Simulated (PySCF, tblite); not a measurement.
# C2H11AsO2Si3: geometry, infrared bands and NMR shifts

Aim: predict the infrared bands and NMR shifts of C2H11AsO2Si3 (`C=C[Si@@H]([AsH2])O[SiH2]O[SiH3]`).

Computed with tblite 0.8.0 and PySCF 2.14.0, with density-fitted response routines of our own, on a single molecule in the gas phase. Atoms count from 0, in the outputs and in this text.

## (1) Starting geometry

19 atoms, charge 0, multiplicity 1; geometry from: force field or distance geometry start.

Bonds of the start (Å): C0–C1 1.32, C1–Si2 1.87, Si2–As3 2.32, Si2–O4 1.72, O4–Si5 1.71, Si5–O6 1.73, O6–Si7 1.72, C0–H8 1.09, C0–H9 1.09, C1–H10 1.08, Si2–H11 1.48, As3–H12 1.54, As3–H13 1.56, Si5–H14 1.47, Si5–H15 1.48, Si7–H16 1.48, Si7–H17 1.46, Si7–H18 1.47.

## (2) Optimising the geometry with GFN2-xTB

What the job is given:

```
{"job": {"kind": "relax", "xc": "GFN2-xTB", "basis": "xTB"}, "charge": 0, "multiplicity": 1}
C     -3.110600     1.476700    -0.274300
C     -2.520900     0.383600    -0.732400
Si    -1.116900    -0.397600     0.218400
As    -0.398700    -2.269900    -0.942000
O      0.160200     0.740100     0.346100
Si     1.159600     0.209000     1.631600
O      2.692800     0.999800     1.535900
Si     3.490600     0.338700     0.166900
H     -2.803800     1.946400     0.656100
H     -3.938600     1.918600    -0.833800
H     -2.844400    -0.076800    -1.654600
H     -1.634100    -0.786600     1.545100
H     -0.339300    -1.492100    -2.274700
H     -1.860100    -2.756200    -1.193400
H      1.348400    -1.245000     1.620900
H      0.524600     0.570800     2.922100
H      2.695300     0.586200    -1.051000
H      4.795300     0.973000     0.007700
H      3.690900    -1.109400     0.345400
```

The run is started by

```bash
> OMP_NUM_THREADS=1 python probes_run.py task.json out
```

One launch serves the whole session: the jobs run in the order shown.

Output:

```text
step      E/eV     max force
  0    -699.76137    3.142
  1    -700.08482    2.134
  2    -700.31961    1.712
  3    -700.38029    0.993
  4    -700.46876    0.845
  5    -700.50350    0.737
  6    -700.56172    0.627
  7    -700.59579    0.422
  8    -700.61691    0.464
  9    -700.64376    0.432
 10    -700.67825    0.574
 11    -700.72164    0.589
 12    -700.76938    0.451
 13    -700.80734    0.357
 14    -700.82884    0.366
 15    -700.84597    0.337
 16    -700.86011    0.328
 17    -700.87423    0.346
 18    -700.89093    0.378
 19    -700.90792    0.360
 20    -700.92367    0.299
 21    -700.93580    0.238
 22    -700.94634    0.253
 23    -700.95875    0.283
 24    -700.96732    0.172
 25    -700.97197    0.159
 26    -700.97665    0.167
 27    -700.98247    0.249
 28    -700.98889    0.255
 29    -700.99426    0.160
 30    -700.99761    0.133
 31    -700.99995    0.113
 32    -701.00242    0.120
 33    -701.00542    0.129
 34    -701.00855    0.131
 35    -701.01075    0.134
 36    -701.01264    0.117
 37    -701.01441    0.096
 38    -701.01704    0.124
 39    -701.01909    0.105
 40    -701.02097    0.097
 41    -701.02266    0.090
 42    -701.02488    0.128
 43    -701.02777    0.143
 44    -701.03082    0.173
 45    -701.03120    0.175
 46    -701.03590    0.104
 47    -701.03812    0.087
 48    -701.04309    0.121
 49    -701.04601    0.160
 50    -701.05116    0.159
 51    -701.05560    0.140
 52    -701.05992    0.181
 53    -701.05361    0.293
 54    -701.06490    0.127
 55    -701.06692    0.114
 56    -701.07220    0.123
 57    -701.07414    0.111
 58    -701.07733    0.112
 59    -701.08031    0.125
 60    -701.08292    0.128
 61    -701.08539    0.144
 62    -701.08770    0.127
 63    -701.08996    0.112
 64    -701.09254    0.135
 65    -701.09490    0.113
 66    -701.09691    0.171
 67    -701.09914    0.163
 68    -701.10218    0.165
 69    -701.10650    0.116
 70    -701.10931    0.111
 71    -701.11217    0.109
 72    -701.11467    0.142
 73    -701.11711    0.155
 74    -701.11955    0.169
 75    -701.12196    0.107
 76    -701.12507    0.111
 77    -701.12744    0.132
 78    -701.13135    0.199
 79    -701.13523    0.194
 80    -701.13874    0.117
 81    -701.14090    0.112
 82    -701.14260    0.120
 83    -701.14443    0.114
 84    -701.14638    0.149
 85    -701.14843    0.158
 86    -701.15108    0.145
 87    -701.15410    0.112
 88    -701.15615    0.094
 89    -701.15814    0.126
 90    -701.15985    0.098
 91    -701.16121    0.110
 92    -701.16249    0.069
 93    -701.16397    0.081
 94    -701.16584    0.110
 95    -701.16798    0.142
 96    -701.16979    0.091
 97    -701.17111    0.146
 98    -701.17205    0.075
 99    -701.17295    0.070
100    -701.17352    0.088
101    -701.17404    0.055
102    -701.17443    0.048
103    -701.17485    0.042
104    -701.17524    0.056
105    -701.17555    0.037
106    -701.17577    0.033
107    -701.17598    0.036
108    -701.17625    0.056
109    -701.17666    0.084
110    -701.17716    0.055
111    -701.17764    0.057
112    -701.17800    0.045
113    -701.17826    0.046
114    -701.17853    0.045
115    -701.17882    0.036
116    -701.17906    0.040
117    -701.17923    0.032
118    -701.17934    0.031
119    -701.17947    0.032
120    -701.17968    0.037
121    -701.18000    0.048
122    -701.18035    0.046
123    -701.18061    0.032
124    -701.18077    0.027
125    -701.18090    0.038
126    -701.18108    0.042
127    -701.18132    0.044
128    -701.18156    0.032
129    -701.18173    0.029
130    -701.18186    0.035
131    -701.18199    0.036
132    -701.18215    0.027
133    -701.18233    0.034
134    -701.18249    0.038
135    -701.18264    0.044
136    -701.18279    0.048
137    -701.18294    0.028
138    -701.18308    0.032
139    -701.18325    0.037
140    -701.18349    0.054
141    -701.18386    0.076
142    -701.18435    0.059
143    -701.18488    0.076
144    -701.18510    0.070
145    -701.18558    0.041
146    -701.18578    0.040
147    -701.18601    0.044
148    -701.18617    0.032
149    -701.18632    0.029
150    -701.18644    0.032
151    -701.18658    0.028
152    -701.18674    0.035
153    -701.18691    0.033
154    -701.18708    0.030
155    -701.18723    0.030
156    -701.18739    0.028
157    -701.18754    0.031
158    -701.18767    0.024
159    -701.18776    0.025
160    -701.18782    0.018
161    -701.18788    0.021
162    -701.18793    0.027
163    -701.18799    0.022
164    -701.18804    0.016
165    -701.18806    0.009
```

Step by step: (not every step is listed)

```csv
step,energy from step 0 (eV),largest force (eV/Å)
0,0.0000,3.1418
1,-0.3234,2.1338
2,-0.5582,1.7122
3,-0.6189,0.9926
4,-0.7074,0.8454
5,-0.7421,0.7366
6,-0.8003,0.6267
7,-0.8344,0.4217
8,-0.8555,0.4638
23,-1.1974,0.2828
38,-1.2557,0.1242
53,-1.2922,0.2931
68,-1.3408,0.1647
83,-1.3831,0.1145
98,-1.4107,0.0748
113,-1.4169,0.0457
128,-1.4202,0.0317
143,-1.4235,0.0757
158,-1.4263,0.0239
160,-1.4264,0.0181
161,-1.4265,0.0210
162,-1.4266,0.0269
163,-1.4266,0.0225
164,-1.4267,0.0157
165,-1.4267,0.0095
```

Close pairs (by a distance rule), those that changed most:

```csv
bond,before (Å),after (Å),change (Å)
O4–Si5,1.713,1.606,-0.107
Si5–O6,1.728,1.626,-0.101
O6–Si7,1.717,1.624,-0.093
Si2–O4,1.715,1.644,-0.071
As3–H13,1.561,1.517,-0.044
As3–H12,1.544,1.502,-0.043
Si5–H15,1.483,1.457,-0.026
C1–Si2,1.867,1.891,+0.024
```

The end geometry stands in the next job.

## (3) Harmonic vibrations with GFN2-xTB

What the job is given:

```
{"job": {"kind": "ir", "xc": "GFN2-xTB", "basis": "xTB"}, "charge": 0, "multiplicity": 1}
C     -2.338923     1.619555    -0.260967
C     -2.517829     0.319516    -0.434267
Si    -1.488282    -1.024568     0.407884
As    -0.006163    -2.070440    -1.044947
O     -0.634396    -0.331347     1.629892
Si     0.816413     0.319987     1.854712
O      1.696158    -0.021422     0.529994
Si     3.130352     0.174395    -0.207059
H     -1.602473     1.987439     0.435836
H     -2.913146     2.368807    -0.785980
H     -3.267143    -0.014412    -1.144064
H     -2.371268    -1.920199     1.175456
H      0.060524    -0.878470    -1.955731
H     -1.142105    -2.603885    -1.896836
H      1.414173    -0.353261     2.998179
H      0.671624     1.767034     1.942522
H      2.794995     0.523862    -1.587652
H      3.857279     1.250706     0.469105
H      3.830406    -1.104045    -0.086047
```

Output:

```text
mode    cm-1     km/mol
  1     -42.7      0.23
  2       9.5      0.03
  3      48.5      0.29
  4      59.2      0.32
  5      64.2      0.18
  6      81.4      1.27
  7      86.3      3.62
  8     115.5      2.98
  9     144.3      3.96
 10     163.9      4.44
 11     166.9      5.13
 12     291.6     22.22
 13     332.0     16.85
 14     385.6      7.55
 15     461.6     12.09
 16     559.5      6.96
 17     564.0     69.13
 18     594.2     55.88
 19     604.0     52.76
 20     611.9    113.12
 21     619.3     62.10
 22     641.0      6.95
 23     649.3     15.91
 24     658.0    143.97
 25     684.5     74.81
 26     727.1    322.01
 27     756.5    131.39
 28     772.9    457.97
 29     777.9    345.40
 30     806.9    235.78
 31     819.3    217.93
 32     913.3     16.03
 33     995.8      3.00
 34    1018.3    166.55
 35    1022.3     20.60
 36    1030.6    648.76
 37    1070.2    340.51
 38    1266.0      0.10
 39    1411.3      1.06
 40    1660.3      5.89
 41    1832.6    870.65
 42    1914.9    540.00
 43    2145.0    387.01
 44    2238.7    354.78
 45    2247.3    288.81
 46    2258.2     79.01
 47    2296.3    425.81
 48    2325.9    190.29
 49    3013.4     44.38
 50    3065.5     40.89
 51    3099.2     47.34
```

The strongest bands and the atoms that carry them (share of the mass-weighted mode):

```csv
cm⁻¹,km/mol,atoms
773,458.0,"H15 28 %, H14 27 %, H17 14 %, H16 11 %"
778,345.4,"H17 50 %, H18 19 %, H16 10 %"
1031,648.8,"O4 46 %, O6 25 %, Si5 17 %"
1833,870.6,H13 98 %
1915,540.0,H12 98 %
2145,387.0,H11 97 %
2239,354.8,"H17 77 %, H16 11 %"
2296,425.8,"H15 74 %, H14 21 %"
```

## (4) Nuclear shieldings: PBE0/pcSseg-1

Same as in step 3 but for these lines:

```diff
@@ -1,2 +1,2 @@
-{"job": {"kind": "ir", "xc": "GFN2-xTB", "basis": "xTB"}, "charge": 0, "multiplicity": 1}
+{"job": {"kind": "nmr", "xc": "PBE0", "basis": "pcSseg-1"}, "charge": 0, "multiplicity": 1}
 C     -2.338923     1.619555    -0.260967
```

Method: GIAO PBE0/pcSseg-1 NMR shielding, non-relativistic, gas phase.

Output:

```text
coarse grid: 74480 points
cycle   1  E = -3336.3604435483  dE =  3.635e-02  |g| = 1.249e+00  |ddm| = 4.123e+00
cycle   2  E = -3336.0131826109  dE =  3.473e-01  |g| = 1.767e+00  |ddm| = 2.178e+00
cycle   3  E = -3336.5645299583  dE = -5.513e-01  |g| = 2.387e-01  |ddm| = 1.656e+00
cycle   4  E = -3336.5739801435  dE = -9.450e-03  |g| = 6.087e-02  |ddm| = 2.111e-01
cycle   5  E = -3336.5745171084  dE = -5.370e-04  |g| = 1.664e-02  |ddm| = 6.262e-02
cycle   6  E = -3336.5745842222  dE = -6.711e-05  |g| = 5.677e-03  |ddm| = 2.240e-02
cycle   7  E = -3336.5745918560  dE = -7.634e-06  |g| = 2.024e-03  |ddm| = 6.102e-03
final grid: 152776 points
cycle   8  E = -3336.5746524182  dE =  1.600e-06  |g| = 3.278e-03  |ddm| = 5.218e-03
cycle   9  E = -3336.5746471371  dE =  5.281e-06  |g| = 5.583e-03  |ddm| = 7.209e-03
cycle  10  E = -3336.5746552386  dE = -8.101e-06  |g| = 3.671e-04  |ddm| = 4.378e-03
cycle  11  E = -3336.5746552757  dE = -3.703e-08  |g| = 3.941e-05  |ddm| = 4.195e-04
cycle  12  E = -3336.5746552758  dE = -1.692e-10  |g| = 8.026e-06  |ddm| = 3.262e-05
converged SCF energy = -3336.5746552758

GIAO shielding tensors (ppm)
atom      isotropic    diamagn.    paramagn.     s11        s22        s33       span
  0 C       49.104     255.997    -206.893    -73.629     48.425    172.517    246.146
  1 C       36.666     264.820    -228.154    -82.116     31.158    160.955    243.071
  2 Si     349.835     881.148    -531.312    298.389    349.421    401.696    103.307
  3 As    1922.415    2881.771    -959.356   1786.774   1966.452   2014.018    227.244
  4 O      269.873     402.867    -132.994    216.265    256.413    336.940    120.676
  5 Si     387.044     882.314    -495.270    377.951    381.632    401.547     23.596
  6 O      293.397     402.834    -109.436    250.701    277.942    351.549    100.848
  7 Si     394.942     880.565    -485.622    354.902    372.471    457.454    102.552
  8 H       25.508      34.884      -9.376     22.250     24.112     30.162      7.912
  9 H       25.236      29.070      -3.835     22.555     24.638     28.514      5.960
 10 H       25.169      30.442      -5.272     22.375     25.113     28.021      5.646
 11 H       25.774      28.351      -2.578     21.882     24.039     31.401      9.519
 12 H       29.526      34.070      -4.544     23.357     25.190     40.031     16.674
 13 H       29.701      30.425      -0.724     22.749     23.547     42.806     20.057
 14 H       26.650      29.424      -2.774     23.003     24.251     32.697      9.694
 15 H       26.547      31.539      -4.992     22.883     24.439     32.319      9.436
 16 H       26.645      30.845      -4.199     22.810     25.979     31.148      8.338
 17 H       26.646      28.724      -2.078     22.996     24.863     32.077      9.081
 18 H       26.563      29.040      -2.477     23.021     24.988     31.681      8.660
```

Wall time 1.8 min (1 thread of Arm Neoverse N1, shared host); peak memory 1.1 GiB.

Shifts follow as δ = σ(reference) − σ, with reference shieldings (ppm) from runs at the same level and on the same kind of geometry: ¹H TMS 31.72, ¹³C TMS 186.9, ²⁹Si TMS 349.2, ¹⁷O H2O 336.1, ⁷⁵As AsH3 1989. The references are single molecules in the gas phase, so shifts against H2O, NH3, PH3, H3PO4 or CFCl3 are not on the usual liquid scales and can be off by tens of ppm. Shifts against hydride references such as AlH4− lie on their own scale. Atoms listed in one row are averaged.

```csv
atoms,environment,σ (ppm),δ (ppm)
C1,alkene CH,36.7,150.3
C0,terminal =CH2 carbon,49.1,137.8
H10,hydrogen on an alkene CH,25.17,6.55
H9,hydrogen on a terminal =CH2 carbon,25.24,6.48
H8,hydrogen on a terminal =CH2 carbon,25.51,6.21
H11,"hydrogen on a silicon bonded to C, As, O",25.77,5.94
H15,hydrogen on a silicon bonded to 2 O,26.55,5.17
"H16, H17, H18",hydrogen on a silicon bonded to O,26.62,5.10
H14,hydrogen on a silicon bonded to 2 O,26.65,5.07
"H12, H13",hydrogen on an arsenic bonded to Si,29.61,2.10
Si2,"silicon bonded to C, As, O, H",349.8,-0.7
Si5,"silicon bonded to 2 O, 2 H",387.0,-37.9
Si7,"silicon bonded to O, 3 H",394.9,-45.8
As3,"arsenic bonded to Si, 2 H",1922,66
O4,oxygen bonded to 2 Si,269.9,66.2
O6,oxygen bonded to 2 Si,293.4,42.7
```

The run also stored atomic charges by several schemes (e):

```csv
atoms,Mulliken,IAO,Hirshfeld,ESP fit
C0,-0.17,-0.28,-0.08,-0.24
C1,-0.50,-0.44,-0.15,-0.40
Si2,1.01,0.94,0.35,0.59
As3,-0.38,-0.05,0.04,-0.23
O4,-0.74,-0.88,-0.30,-0.45
Si5,1.02,1.22,0.45,0.69
O6,-0.77,-0.90,-0.30,-0.40
Si7,0.73,0.88,0.39,0.58
```

Mayer bond orders: C0–C1 2.00, C1–Si2 0.86, Si2–As3 0.92, Si2–O4 0.87, O4–Si5 0.99, Si5–O6 0.90, O6–Si7 0.89.

## (5) Summary of results

| quantity | value |
| --- | --- |
| strongest single infrared mode (GFN2-xTB) | 1833 cm⁻¹, 871 km/mol |
| zero-point energy (GFN2-xTB) | 71.6 kcal/mol |
| ¹³C shifts against TMS (PBE0/pcSseg-1) | 150.3, 137.8 ppm |
| ¹H shifts against TMS (PBE0/pcSseg-1, means over atoms taken as alike) | 6.55, 6.48, 6.21, 5.94, 5.17, 5.10, 5.07, 2.10 ppm |
| ²⁹Si shifts against TMS (PBE0/pcSseg-1) | -0.7, -37.9, -45.8 ppm |
| ⁷⁵As shifts against AsH3 (PBE0/pcSseg-1) | 66 ppm |
| ¹⁷O shifts against H2O (PBE0/pcSseg-1) | 66.2, 42.7 ppm |

What this shows: Relaxing lowered the energy by 1.427 eV in 165 steps; the close pair that moved most is O4–Si5, from 1.713 to 1.606 Å. The lowest mode is imaginary (43i cm⁻¹), so the xTB geometry is not a minimum. The strongest single mode, at 1833 cm⁻¹, moves mainly H13. Unscaled tight-binding wavenumbers are off by several per cent, some by more. Its intensities can rank the bands wrongly. C1 (alkene CH) lies farthest downfield among carbon, at 150.3 ppm; as expected for a trigonal carbon in a double bond. H10 (hydrogen on an alkene CH) lies farthest downfield among hydrogen, at 6.55 ppm; a vinylic proton, deshielded by the sp2 carbon and the C=C anisotropy. Spin-orbit coupling is left out, which matters for shieldings and couplings at and beside the heavy atoms.
